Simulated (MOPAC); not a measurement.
# SiH2ClO2 (SMILES [O][SiH](O)Cl): MNDO (COSMO thf)

Aim: a geometry optimisation of SiH2ClO2. 

Program for the calculation: MOPAC 23.2.5.

**1. The system as given**

SiH2ClO2: 6 atoms, total charge 0, spin state doublet. As SMILES, `[O][SiH](O)Cl`. All atoms were displaced at random from a relaxed shape. The run starts from this shape.

Bond lengths: O1–Si2 1.570 Å, Si2–O3 1.622 Å, Si2–Cl4 2.212 Å, Si2–H5 1.429 Å, O3–H6 0.700 Å. Angles: O1–Si2–O3 131.1°, O1–Si2–Cl4 106.8°, O3–Si2–Cl4 102.3°, O1–Si2–H5 109.7°, O3–Si2–H5 110.3°, Cl4–Si2–H5 87.0°, Si2–O3–H6 118.3°.

**2. A geometry optimisation at MNDO (COSMO thf)**

clh2o2si.mop

```
MNDO EPS=7.43 CYCLES=200 RHF DOUBLET THREADS=1 AUX(PRECISION=6)
ClH2O2Si optimise
[O][SiH](O)Cl
O      0.572323 1    -1.277968 1    -1.093091 1
Si     0.123119 1    -0.056606 1    -0.214954 1
O      0.098632 1     0.146975 1     1.394467 1
Cl    -1.965023 1     0.405094 1    -0.780904 1
H      0.489967 1     1.162676 1    -0.863318 1
H      0.565132 1    -0.203704 1     1.780612 1
```

Run with:

```bash
$ mopac clh2o2si.mop
```

clh2o2si.out:

```text
MOPAC v23.2.5
MNDO CALCULATION RESULTS
[...]
           Empirical Formula: H2 O2 Si Cl  =     6 atoms
      MOLECULAR POINT GROUP   :   C1
[...]
 CYCLE:     1 TIME:   0.031 TIME LEFT:  2.00D  GRAD.:   758.778 HEAT: -50.89741
[...]
 CYCLE:    42 TIME:   0.070 TIME LEFT:  2.00D  GRAD.:     0.948 HEAT: -134.1533
[...]
     SCF FIELD WAS ACHIEVED
[...]
          FINAL HEAT OF FORMATION =       -134.15259 KCAL/MOL =    -561.29445 KJ/MOL
          VAN DER WAALS AREA      =        110.38 SQUARE ANGSTROMS
          DIELECTRIC ENERGY       =         -0.37630 EV
          COSMO AREA              =        110.38 SQUARE ANGSTROMS
          COSMO VOLUME            =         98.12 CUBIC ANGSTROMS
          GRADIENT NORM           =          0.94796          =       0.38700 PER ATOM
          IONIZATION POTENTIAL    =         14.198937 EV          STATE:   1 DOUBLET A
          HOMO (SOMO) LUMO (EV)   =      -12.459 ( -7.756)  0.236
          NO. OF FILLED LEVELS    =         12
          AND NO. OF OPEN LEVELS  =          1
          MOLECULAR WEIGHT        =         97.5531         POINT GROUP:  C1
[...]
                             CARTESIAN COORDINATES
   1    O        0.574936782    -1.325067180    -0.926197287
   2   Si        0.082808804     0.187035301    -0.328788470
   3    O        0.252430120     0.082041762     1.288007701
   4   Cl       -1.991063276     0.324573805    -0.727828434
   5    H        0.775311971     1.212975503    -0.897410718
   6    H        0.023837195    -0.616213034     1.860042456
           Empirical Formula: H2 O2 Si Cl  =     6 atoms
      MOLECULAR POINT GROUP   :   C1
[...]
              NET ATOMIC CHARGES AND DIPOLE CONTRIBUTIONS
  ATOM NO.   TYPE          CHARGE      No. of ELECS.   s-Pop       p-Pop
    1          O          -0.450808        6.4508     1.92947     4.52133
    2         Si           1.576293        2.4237     0.95922     1.46449
    3          O          -0.671932        6.6719     1.77382     4.89811
    4         Cl          -0.529823        7.5298     1.98641     5.54342
    5          H          -0.177655        1.1777     1.17766
    6          H           0.253925        0.7461     0.74608
 DIPOLE           X         Y         Z       TOTAL
 POINT-CHG.     3.002     1.408     0.246     3.325
 HYBRID        -0.403    -0.572     0.512     0.868
 SUM            2.599     0.836     0.758     2.833
[...]
 * JOB ENDED NORMALLY *
[...]
```

It took 1.5 s on 1 thread of Arm Neoverse N1, shared host.

Steps, from the record of the run:

```tsv
step	energy from the first frame kept (eV)	largest force (eV/Å)
0	0.0000	23.3043
2	-3.0082	2.7194
4	-3.3524	2.3676
6	-3.4607	0.7935
8	-3.5185	1.0120
10	-3.5370	0.1558
12	-3.5427	0.1834
14	-3.5428	0.1381
16	-3.5449	0.1281
18	-3.5495	0.1664
20	-3.5496	0.1291
22	-3.5528	1.4312
24	-3.5727	0.2213
26	-3.5904	0.8428
28	-3.5926	0.2473
30	-3.5972	0.3970
32	-3.6057	0.6767
34	-3.6103	0.0812
36	-3.6109	0.0421
38	-3.6104	0.0337
40	-3.6102	0.0235
41	-3.6103	0.0234
```

After the run. Bond lengths: O1–Si2 1.699 Å, Si2–O3 1.629 Å, Si2–Cl4 2.116 Å, Si2–H5 1.362 Å, O3–H6 0.931 Å. Angles: O1–Si2–O3 105.2°, O1–Si2–Cl4 106.0°, O3–Si2–Cl4 107.1°, O1–Si2–H5 112.1°, O3–Si2–H5 114.2°, Cl4–Si2–H5 111.7°, Si2–O3–H6 129.2°.

**3. Results**

Level: MNDO (COSMO thf).

| quantity | value |
| --- | --- |
| dipole moment | 2.83 D |
| heat of formation | -134.2 kcal/mol |

At the final geometry: Bond lengths: O1–Si2 1.699 Å, Si2–O3 1.629 Å, Si2–Cl4 2.116 Å, Si2–H5 1.362 Å, O3–H6 0.931 Å. Angles: O1–Si2–O3 105.2°, O1–Si2–Cl4 106.0°, O3–Si2–Cl4 107.1°, O1–Si2–H5 112.1°, O3–Si2–H5 114.2°, Cl4–Si2–H5 111.7°, Si2–O3–H6 129.2°. The optimisation took 41 steps and changed the energy by -3.610 eV.
